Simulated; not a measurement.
# AcSi2: finding the volume of zero pressure

Aim: the volume at which AcSi2 has no pressure, by steps in volume from above, with shape and atoms relaxed at each.

Computed with an electronic-structure code (DFT PBE, scalar-relativistic, plane waves, PAW, unless a step's input says otherwise).

1 further run of the same task is left out (it didn't finish).

## 1. The structure to begin with

The structure is hexagonal, space group P6/mmm (No. 191). The conventional cell has a = 4.541 Å, b = 4.541 Å, c = 4.917 Å, α = 90.00°, β = 90.00°, γ = 120.00°. Ac (site symmetry 6/mmm) is surrounded by 12 Si at 3.59 Å. Around Si (site symmetry -6m2) lie 3 Si at 2.62 Å and 6 Ac at 3.59 Å.

Structure file:

```
Ac Si
1.0
     4.54106    0.00000    0.00000
    -2.27053    3.93267    0.00000
     0.00000    0.00000    4.91688
Ac Si
1 2
Direct
  0.00000 0.00000 0.00000
  0.33333 0.66667 0.50000
  0.66667 0.33333 0.50000
```

## 2. Coarse mesh, 29.27 Å³/atom

input.yaml reads:

```yaml
crystal:
  lattice:
    - [4.5410554766, 0.0, 0.0]
    - [-2.2705277383, 3.9326694027, 0.0]
    - [0.0, 0.0, 4.916882597]
  atoms:
    - { symbol: Ac, position: [0.0, 0.0, 0.0] }
    - { symbol: Si, position: [0.3333333333, 0.6666666667, 0.5] }
    - { symbol: Si, position: [0.6666666667, 0.3333333333, 0.5] }
basis:
  ecutwfc: 600
  ecutrho_ratio: 5
kpoints:
  mp_grid: { grid: [6, 6, 4] }
hamiltonian:
  xc: pbe
scf:
  occupations: { method: gaussian, width: 0.1 }
output:
  forces: true
  stress: true
  eigenvalues: true
relax:
  adjacent_minimum: "off"
  f_tol: 0.03
  max_steps: 40
  cell: { stress_tol: 0.3, fix: [volume] }
```

On the command line:

```bash
> dft run input.yaml --threads 2 --pin off --max-ram 5632MiB --backend cpu --events-out ev --progress --plain --runs-dir out
```

Log, cut to the lines that bear on the results:

```text
Warning: RAYON_NUM_THREADS=2 ignored (pool sized by the plan → 2); use --threads N
[...]
Pseudopotentials: kind: paw
Pseudopotential: Ac, paw, valence charge 21, recommended cutoff 590 eV (normal), Ac.paw
Pseudopotential: Si, paw, valence charge 4, recommended cutoff 420 eV (normal), Si.paw
Functional definition: PBE
[...]
Crystal: 3 atoms, lattice volume = 87.808 Å³
Basis set: ecut = 600 eV, 2905 PW (Γ), exchange–correlation on 90×90×90 points (8 copies of the dense FFT grid, shifted against one another)
Bands: 19, of which v1, the nominal top of the filled ones, is band 15 counted from 1 (14 counted from 0)
Symmetry: 24 space group operations
Space group: P6/mmm (ITA 191), of the structure as read, at distance tolerance 4.4e-5 Å
k-points: 21 of 144
[...]
SCF iter   1: F=—  HF=-17307.219152 eV  |F-HF|=—  |Δ(HF+E_count)|=         —  Δρ=1.61e-2  dr2=2.07e-1  ethr=3.10e-3  ⟨swp⟩=10.0  Hψ=2668  notcnv=0
[...]
relax step   1: F+E_penalty+E_count = -17307.20670929 eV  Δ(F+E_penalty+E_count) = +0.000e0 eV  max|allowed force component| = 6.538e-16 eV/Å  Δτ_max = 0.0000 Å  P = -9.634 GPa  Ω = 87.808 Å³  fix = [volume]  reactions: volume -9.634 GPa  (7 SCF iters, dr2 threshold 1.00e-7 eV, accepted)
[...]
SCF converged after 3 iterations
Free energy (F): -17307.208295 eV
[...]
E sigma→0 (E₀):  -17307.202288 eV
Entropy (-TS):   -0.012014 eV (-4.005 meV/atom)
Fermi energy:    9.498010 eV
[...]
--- Forces (eV/Å), atoms counted from 1 ---
  atom   1  Ac     0.00000000    -0.00000000     0.00000000
  atom   2  Si     0.00000000    -0.00000000     0.00000000
  atom   3  Si    -0.00000000     0.00000000    -0.00000000
[...]
--- Stress (GPa, compression-positive) ---
       -9.594659       0.000000       0.000000
        0.000000      -9.594659       0.000000
        0.000000       0.000000      -9.677835
  P = ⅓ Tr σ = -9.6224 GPa (-96.224 kbar)
--- Band table (eV; the first three rows and the last of 21) ---
  k-point 0: bands = ["-65.6490", "-65.6462", "-65.6462", "-65.6447", "-65.6447", "-26.3330", "-6.0031", "-5.8542", "-5.8542", "-0.6520", "6.8092", "7.0362", "7.0362", "7.5486", "8.3947", "10.5467", "10.5467", "12.1575", "12.3464"]
[...]
--- Relaxed structure (2 steps of the walk, 2 accepted, 1 SCFs on fresh bases) ---
  F+E_penalty+E_count = -17307.20829475 eV   max|allowed force component| = 6.045e-16 eV/Å   (the final SCF, on the basis selected at the relaxed cell)
  cell:  # Å, volume = 87.8080 Å³
    - [4.557156690763507, -8.395398453884235e-33, 2.968809057012596e-19]
    - [-2.2785783453817534, 3.946613463227423, -1.4844045285063013e-19]
    - [3.2145138198633797e-19, -4.261040133488749e-34, 4.882199601218008]
  atoms:
    - { symbol: Ac, position: [-1.8995359357014673e-34, -2.1765594219060477e-35, -2.3182538441796384e-69] }
    - { symbol: Si, position: [0.33333333333333337, 0.6666666666666667, 0.5000000000000001] }
    - { symbol: Si, position: [0.6666666666666667, 0.33333333333333337, 0.5000000000000001] }
```

Run time: 6.9 s. Hardware: 2 threads of Arm Neoverse V1, shared host; peak memory 0.55 GiB.

Step by step:

```
step  E - E(step 1) (eV/cell)  largest force component (eV/Å)  pressure (GPa)  volume (Å³)
   1                   0.0000                          0.0000           -9.63        87.81
   2                  -0.0016                          0.0000           -9.62        87.81
   3                  -0.0016                          0.0000           -9.62        87.81
```

Step 1 is the start. Step 3 repeats the geometry before it on a plane-wave basis chosen anew for that cell, so its energy need not be comparable with the rows above.

|  | before | after | change |
| --- | --- | --- | --- |
| a (Å) | 4.541 | 4.557 | +0.4 % |
| b (Å) | 4.541 | 4.557 | +0.4 % |
| c (Å) | 4.917 | 4.882 | -0.7 % |
| volume (Å³/atom) | 29.27 | 29.27 | 0.0 % |
| shortest distance (Å) | 2.622 | 2.631 | +0.4 % |
| space group (0.01 Å) | P6/mmm | P6/mmm | same |

Forces and stress were held to the start's 24 operations: a distortion of lower symmetry was not tested.

## 3. Coarse mesh, 27.81 Å³/atom

input.yaml: that of step 2 with these lines changed.

```diff
@@ -2,5 +2,5 @@
   lattice:
-    - [4.5410554766, 0.0, 0.0]
-    - [-2.2705277383, 3.9326694027, 0.0]
-    - [0.0, 0.0, 4.916882597]
+    - [4.4799018223, 0.0, 0.0]
+    - [-2.2399509112, 3.8797087846, 0.0]
+    - [0.0, 0.0, 4.7994344664]
   atoms:
```

On the command line:

```bash
> dft run input.yaml --threads 2 --pin off --max-ram 5632MiB --backend cpu --events-out ev --progress --plain --runs-dir out
```

Log, cut to the lines that bear on the results:

```text
[...]
relax step   2: F+E_penalty+E_count = -17307.45282806 eV  Δ(F+E_penalty+E_count) = -2.834e-9 eV  max|allowed force component| = 3.454e-16 eV/Å  Δτ_max = 0.0000 Å  P = -8.142 GPa  Ω = 83.418 Å³  fix = [volume]  reactions: volume -8.142 GPa  stress off target by 2.96e-2 GPa on what of the [...]
SCF converged after 3 iterations
Free energy (F): -17307.452828 eV
[...]
E sigma→0 (E₀):  -17307.446600 eV
Entropy (-TS):   -0.012457 eV (-4.152 meV/atom)
Fermi energy:    10.134048 eV
[...]
--- Forces (eV/Å), atoms counted from 1 ---
  atom   1  Ac     0.00000000     0.00000000     0.00000000
  atom   2  Si     0.00000000     0.00000000     0.00000000
  atom   3  Si     0.00000000    -0.00000000     0.00000000
[...]
--- Stress (GPa, compression-positive) ---
       -8.156841      -0.000000       0.000000
        0.000000      -8.156841       0.000000
        0.000000       0.000000      -8.112437
  P = ⅓ Tr σ = -8.1420 GPa (-81.420 kbar)
--- Band table (eV; the first three rows and the last of 21) ---
  k-point 0: bands = ["-64.8201", "-64.8174", "-64.8174", "-64.8152", "-64.8152", "-25.5319", "-5.2503", "-5.0633", "-5.0633", "-0.2918", "7.5269", "7.5269", "7.6137", "8.1231", "8.9371", "11.1479", "11.1479", "13.0354", "13.0900"]
[...]
--- Relaxed structure (1 steps of the walk, 1 accepted, 1 SCFs on fresh bases) ---
  F+E_penalty+E_count = -17307.45282806 eV   max|allowed force component| = 3.454e-16 eV/Å   (the final SCF, on the basis selected at the relaxed cell)
  cell:  # Å, volume = 83.4176 Å³
    - [4.479901822316165, 2.8867507482188952e-11, 0.0]
    - [-2.2399509111830826, 3.8797087845715663, 0.0]
    - [0.0, 0.0, 4.7994344664]
  atoms:
    - { symbol: Ac, position: [0.0, 0.0, 0.0] }
    - { symbol: Si, position: [0.3333333333333333, 0.6666666666666666, 0.5] }
    - { symbol: Si, position: [0.6666666666666666, 0.3333333333333333, 0.5] }
```

Run time: 4.3 s. Hardware: 2 threads of Arm Neoverse V1, shared host; peak memory 0.54 GiB.

## 4. Coarse mesh, 26.42 Å³/atom

input.yaml: that of step 3 with these lines changed.

```diff
@@ -2,5 +2,5 @@
   lattice:
-    - [4.4799018223, 0.0, 0.0]
-    - [-2.2399509112, 3.8797087846, 0.0]
-    - [0.0, 0.0, 4.7994344664]
+    - [4.4039566114, 0.0, 0.0]
+    - [-2.2019783057, 3.8139383026, 0.0]
+    - [0.0, 0.0, 4.7180724015]
   atoms:
```

On the command line:

```bash
> dft run input.yaml --threads 2 --pin off --max-ram 5632MiB --backend cpu --events-out ev --progress --plain --runs-dir out
```

Log, cut to the lines that bear on the results:

```text
[...]
relax step   2: F+E_penalty+E_count = -17307.64087905 eV  Δ(F+E_penalty+E_count) = -5.130e-10 eV  max|allowed force component| = 5.921e-16 eV/Å  Δτ_max = 0.0000 Å  P = -6.208 GPa  Ω = 79.247 Å³  fix = [volume]  reactions: volume -6.208 GPa  stress off target by 1.86e-1 GPa on what of the [...]
SCF converged after 3 iterations
Free energy (F): -17307.640879 eV
[...]
E sigma→0 (E₀):  -17307.633978 eV
Entropy (-TS):   -0.013802 eV (-4.601 meV/atom)
Fermi energy:    10.785437 eV
[...]
--- Forces (eV/Å), atoms counted from 1 ---
  atom   1  Ac    -0.00000000     0.00000000     0.00000000
  atom   2  Si    -0.00000000     0.00000000    -0.00000000
  atom   3  Si    -0.00000000    -0.00000000     0.00000000
[...]
--- Stress (GPa, compression-positive) ---
       -6.300734      -0.000000       0.000000
       -0.000000      -6.300734      -0.000000
       -0.000000      -0.000000      -6.021925
  P = ⅓ Tr σ = -6.2078 GPa (-62.078 kbar)
--- Band table (eV; the first three rows and the last of 21) ---
  k-point 0: bands = ["-63.9584", "-63.9557", "-63.9557", "-63.9527", "-63.9527", "-24.7021", "-4.4761", "-4.2429", "-4.2429", "0.0885", "8.0414", "8.0414", "8.4445", "8.7334", "9.4983", "11.7757", "11.7757", "13.8623", "13.8623"]
[...]
--- Relaxed structure (1 steps of the walk, 1 accepted, 1 SCFs on fresh bases) ---
  F+E_penalty+E_count = -17307.64087905 eV   max|allowed force component| = 5.921e-16 eV/Å   (the final SCF, on the basis selected at the relaxed cell)
  cell:  # Å, volume = 79.2467 Å³
    - [4.403956611378734, 0.0, 0.0]
    - [-2.201978305689367, 3.813938302618417, 0.0]
    - [0.0, 0.0, 4.7180724015]
  atoms:
    - { symbol: Ac, position: [0.0, 0.0, 0.0] }
    - { symbol: Si, position: [0.3333333333333333, 0.6666666666666666, 0.5] }
    - { symbol: Si, position: [0.6666666666666666, 0.3333333333333333, 0.5] }
```

Run time: 4.5 s. Hardware: 2 threads of Arm Neoverse V1, shared host; peak memory 0.51 GiB.

## 5. Coarse mesh, 25.09 Å³/atom

input.yaml: that of step 4 with these lines changed.

```diff
@@ -2,5 +2,5 @@
   lattice:
-    - [4.4039566114, 0.0, 0.0]
-    - [-2.2019783057, 3.8139383026, 0.0]
-    - [0.0, 0.0, 4.7180724015]
+    - [4.3292988562, 0.0, 0.0]
+    - [-2.1646494281, 3.74928279, 0.0]
+    - [0.0, 0.0, 4.6380896211]
   atoms:
```

On the command line:

```bash
> dft run input.yaml --threads 2 --pin off --max-ram 5632MiB --backend cpu --events-out ev --progress --plain --runs-dir out
```

Log, cut to the lines that bear on the results:

```text
[...]
relax step   3: F+E_penalty+E_count = -17307.76630402 eV  Δ(F+E_penalty+E_count) = -1.174e-6 eV  max|allowed force component| = 2.220e-16 eV/Å  Δτ_max = 0.0000 Å  P = -3.787 GPa  Ω = 75.284 Å³  fix = [volume]  reactions: volume -3.787 GPa  stress off target by 1.42e-1 GPa on what of the [...]
SCF converged after 3 iterations
Free energy (F): -17307.766304 eV
[...]
E sigma→0 (E₀):  -17307.758288 eV
Entropy (-TS):   -0.016032 eV (-5.344 meV/atom)
Fermi energy:    11.461783 eV
[...]
--- Forces (eV/Å), atoms counted from 1 ---
  atom   1  Ac     0.00000000     0.00000000     0.00000000
  atom   2  Si     0.00000000     0.00000000    -0.00000000
  atom   3  Si     0.00000000    -0.00000000     0.00000000
[...]
--- Stress (GPa, compression-positive) ---
       -3.858320      -0.000000      -0.000000
       -0.000000      -3.858320      -0.000000
       -0.000000      -0.000000      -3.645693
  P = ⅓ Tr σ = -3.7874 GPa (-37.874 kbar)
--- Band table (eV; the first three rows and the last of 21) ---
  k-point 0: bands = ["-63.0674", "-63.0651", "-63.0651", "-63.0609", "-63.0609", "-23.8471", "-3.6886", "-3.3888", "-3.3888", "0.4731", "8.5970", "8.5970", "9.3513", "9.3543", "10.0581", "12.4433", "12.4433", "14.6694", "14.6694"]
[...]
--- Relaxed structure (2 steps of the walk, 2 accepted, 1 SCFs on fresh bases) ---
  F+E_penalty+E_count = -17307.76630402 eV   max|allowed force component| = 2.220e-16 eV/Å   (the final SCF, on the basis selected at the relaxed cell)
  cell:  # Å, volume = 75.2844 Å³
    - [4.319256239542579, 0.0, 0.0]
    - [-2.1596281197712894, 3.740585628898319, 0.0]
    - [0.0, 0.0, 4.65968255415115]
  atoms:
    - { symbol: Ac, position: [4.942883897650681e-36, 0.0, 0.0] }
    - { symbol: Si, position: [0.3333333333333333, 0.6666666666666666, 0.5000000000000001] }
    - { symbol: Si, position: [0.6666666666666665, 0.3333333333333333, 0.5000000000000001] }
```

Run time: 6.1 s. Hardware: 2 threads of Arm Neoverse V1, shared host; peak memory 0.51 GiB.

## 6. Coarse mesh, 23.84 Å³/atom

input.yaml: that of step 5 with these lines changed.

```diff
@@ -2,5 +2,5 @@
   lattice:
-    - [4.3292988562, 0.0, 0.0]
-    - [-2.1646494281, 3.74928279, 0.0]
-    - [0.0, 0.0, 4.6380896211]
+    - [4.2460343613, 0.0, 0.0]
+    - [-2.1230171806, 3.6771736222, 0.0]
+    - [0.0, 0.0, 4.5806896234]
   atoms:
```

On the command line:

```bash
> dft run input.yaml --threads 2 --pin off --max-ram 5632MiB --backend cpu --events-out ev --progress --plain --runs-dir out
```

Log, cut to the lines that bear on the results:

```text
[...]
relax step   4: F+E_penalty+E_count = -17307.82401094 eV  Δ(F+E_penalty+E_count) = -3.006e-6 eV  max|allowed force component| = 2.837e-16 eV/Å  Δτ_max = 0.0000 Å  P = -0.955 GPa  Ω = 71.520 Å³  fix = [volume]  reactions: volume -0.955 GPa  stress off target by 8.39e-2 GPa on what of the [...]
SCF converged after 4 iterations
Free energy (F): -17307.824011 eV
[...]
E sigma→0 (E₀):  -17307.816608 eV
Entropy (-TS):   -0.014806 eV (-4.935 meV/atom)
Fermi energy:    12.187761 eV
[...]
--- Forces (eV/Å), atoms counted from 1 ---
  atom   1  Ac     0.00000000    -0.00000000     0.00000000
  atom   2  Si     0.00000000    -0.00000000     0.00000000
  atom   3  Si    -0.00000000     0.00000000     0.00000000
[...]
--- Stress (GPa, compression-positive) ---
       -0.913480      -0.000000       0.000000
        0.000000      -0.913480       0.000000
        0.000000       0.000000      -1.039267
  P = ⅓ Tr σ = -0.9554 GPa (-9.554 kbar)
--- Band table (eV; the first three rows and the last of 21) ---
  k-point 0: bands = ["-62.1512", "-62.1509", "-62.1509", "-62.1435", "-62.1435", "-22.9713", "-2.9015", "-2.4913", "-2.4913", "0.8387", "9.2147", "9.2147", "9.9456", "10.4066", "10.6038", "13.1614", "13.1614", "15.5235", "15.5235"]
[...]
--- Relaxed structure (3 steps of the walk, 3 accepted, 1 SCFs on fresh bases) ---
  F+E_penalty+E_count = -17307.82401094 eV   max|allowed force component| = 2.837e-16 eV/Å   (the final SCF, on the basis selected at the relaxed cell)
  cell:  # Å, volume = 71.5202 Å³
    - [4.216047003440395, -2.866333958202413e-11, 0.0]
    - [-2.1080235016953743, 3.651203808542972, 0.0]
    - [0.0, 0.0, 4.646083243046461]
  atoms:
    - { symbol: Ac, position: [1.8704385429597303e-35, -2.9097377227263025e-36, 0.0] }
    - { symbol: Si, position: [0.3333333333333334, 0.6666666666666666, 0.5] }
    - { symbol: Si, position: [0.6666666666666667, 0.3333333333333333, 0.5] }
```

Wall time 8.3 s (2 threads of Arm Neoverse V1, shared host); peak memory 0.5 GiB.

## 7. Coarse mesh, 23.49 Å³/atom

input.yaml: that of step 6 with these lines changed.

```diff
@@ -2,5 +2,5 @@
   lattice:
-    - [4.2460343613, 0.0, 0.0]
-    - [-2.1230171806, 3.6771736222, 0.0]
-    - [0.0, 0.0, 4.5806896234]
+    - [4.195105058, 0.0, 0.0]
+    - [-2.097552529, 3.6330675518, 0.0]
+    - [0.0, 0.0, 4.6230052219]
   atoms:
```

On the command line:

```bash
> dft run input.yaml --threads 2 --pin off --max-ram 5632MiB --backend cpu --events-out ev --progress --plain --runs-dir out
```

Log, cut to the lines that bear on the results:

```text
[...]
relax step   2: F+E_penalty+E_count = -17307.82688688 eV  Δ(F+E_penalty+E_count) = -3.558e-9 eV  max|allowed force component| = 2.097e-16 eV/Å  Δτ_max = 0.0000 Å  P = +0.104 GPa  Ω = 70.460 Å³  fix = [volume]  reactions: volume +0.104 GPa  stress off target by 1.20e-2 GPa on what of the [...]
SCF converged after 3 iterations
Free energy (F): -17307.826887 eV
[...]
E sigma→0 (E₀):  -17307.820099 eV
Entropy (-TS):   -0.013577 eV (-4.526 meV/atom)
Fermi energy:    12.390475 eV
[...]
--- Forces (eV/Å), atoms counted from 1 ---
  atom   1  Ac     0.00000000    -0.00000000     0.00000000
  atom   2  Si     0.00000000     0.00000000     0.00000000
  atom   3  Si    -0.00000000    -0.00000000     0.00000000
[...]
--- Stress (GPa, compression-positive) ---
        0.097653       0.000000       0.000000
        0.000000       0.097653       0.000000
        0.000000       0.000000       0.115609
  P = ⅓ Tr σ = 0.1036 GPa (1.036 kbar)
--- Band table (eV; the first three rows and the last of 21) ---
  k-point 0: bands = ["-61.8764", "-61.8763", "-61.8763", "-61.8684", "-61.8684", "-22.7097", "-2.6635", "-2.2292", "-2.2292", "0.9680", "9.3876", "9.3876", "10.1551", "10.6717", "10.7857", "13.3664", "13.3664", "15.7717", "15.7717"]
[...]
--- Relaxed structure (1 steps of the walk, 1 accepted, 1 SCFs on fresh bases) ---
  F+E_penalty+E_count = -17307.82688688 eV   max|allowed force component| = 2.097e-16 eV/Å   (the final SCF, on the basis selected at the relaxed cell)
  cell:  # Å, volume = 70.4597 Å³
    - [4.195105058015825, 0.0, 0.0]
    - [-2.0975525290079124, 3.6330675517862954, 0.0]
    - [0.0, 0.0, 4.6230052219]
  atoms:
    - { symbol: Ac, position: [0.0, 0.0, 0.0] }
    - { symbol: Si, position: [0.33333333333333326, 0.6666666666666665, 0.49999999999999994] }
    - { symbol: Si, position: [0.6666666666666666, 0.33333333333333326, 0.49999999999999994] }
```

Wall time 5.4 s (2 threads of Arm Neoverse V1, shared host); peak memory 0.49 GiB.

## 8. Fine mesh, 23.49 Å³/atom

input.yaml: that of step 7 with these lines changed.

```diff
@@ -13,3 +13,3 @@
 kpoints:
-  mp_grid: { grid: [6, 6, 4] }
+  mp_grid: { grid: [12, 12, 10] }
 hamiltonian:
@@ -24,4 +24,10 @@
   adjacent_minimum: "off"
-  f_tol: 0.03
+  f_tol: 0.005
   max_steps: 40
-  cell: { stress_tol: 0.3, fix: [volume] }
+  cell: { stress_tol: 0.05, fix: [volume] }
+checkpoint:
+  read: start.run
+  write: ck
+  compress: false
+  write_wavefunctions: false
+  write_every: 100000
```

On the command line:

```bash
> dft run input.yaml --threads 2 --pin off --max-ram 5632MiB --backend cpu --events-out ev --progress --plain --runs-dir out
```

Log, cut to the lines that bear on the results:

```text
[...]
relax step   4: F+E_penalty+E_count = -17307.80498127 eV  Δ(F+E_penalty+E_count) = +2.777e-8 eV  max|allowed force component| = 8.635e-17 eV/Å  Δτ_max = 0.0000 Å  P = +0.606 GPa  Ω = 70.460 Å³  fix = [volume]  reactions: volume +0.606 GPa  stress off target by 9.38e-4 GPa on what of the [...]
SCF converged after 5 iterations
Free energy (F): -17307.804981 eV
[...]
E sigma→0 (E₀):  -17307.799199 eV
Entropy (-TS):   -0.011565 eV (-3.855 meV/atom)
Fermi energy:    12.242339 eV
[...]
--- Forces (eV/Å), atoms counted from 1 ---
  atom   1  Ac    -0.00000000    -0.00000000     0.00000000
  atom   2  Si     0.00000000    -0.00000000     0.00000000
  atom   3  Si    -0.00000000     0.00000000    -0.00000000
[...]
--- Stress (GPa, compression-positive) ---
        0.606152      -0.000000      -0.000000
        0.000000       0.606152      -0.000000
       -0.000000      -0.000000       0.604746
  P = ⅓ Tr σ = 0.6057 GPa (6.057 kbar)
--- Band table (eV; the first three rows and the last of 114) ---
  k-point 0: bands = ["-61.8932", "-61.8921", "-61.8921", "-61.8875", "-61.8875", "-22.7288", "-2.6656", "-2.2615", "-2.2615", "1.0180", "9.3914", "9.3914", "10.2070", "10.6295", "10.7965", "13.3722", "13.3722", "15.7566", "15.7566"]
[...]
--- Relaxed structure (3 steps of the walk, 3 accepted, 1 SCFs on fresh bases) ---
  F+E_penalty+E_count = -17307.80498127 eV   max|allowed force component| = 8.635e-17 eV/Å   (the final SCF, on the basis selected at the relaxed cell)
  cell:  # Å, volume = 70.4597 Å³
    - [4.206565042581471, 0.0, 0.0]
    - [-2.1032825212907356, 3.6429921895471225, 0.0]
    - [0.0, 0.0, 4.597850540307373]
  atoms:
    - { symbol: Ac, position: [1.6018873422591505e-34, 2.5916549504464048e-34, 0.0] }
    - { symbol: Si, position: [0.3333333333333332, 0.6666666666666664, 0.49999999999999994] }
    - { symbol: Si, position: [0.6666666666666665, 0.3333333333333332, 0.49999999999999994] }
```

Run time: 36 s. Hardware: 2 threads of Arm Neoverse V1, shared host; peak memory 0.64 GiB.

start.run is the saved state of the run that this one goes on from.

(Continued in part 2 of 2.)
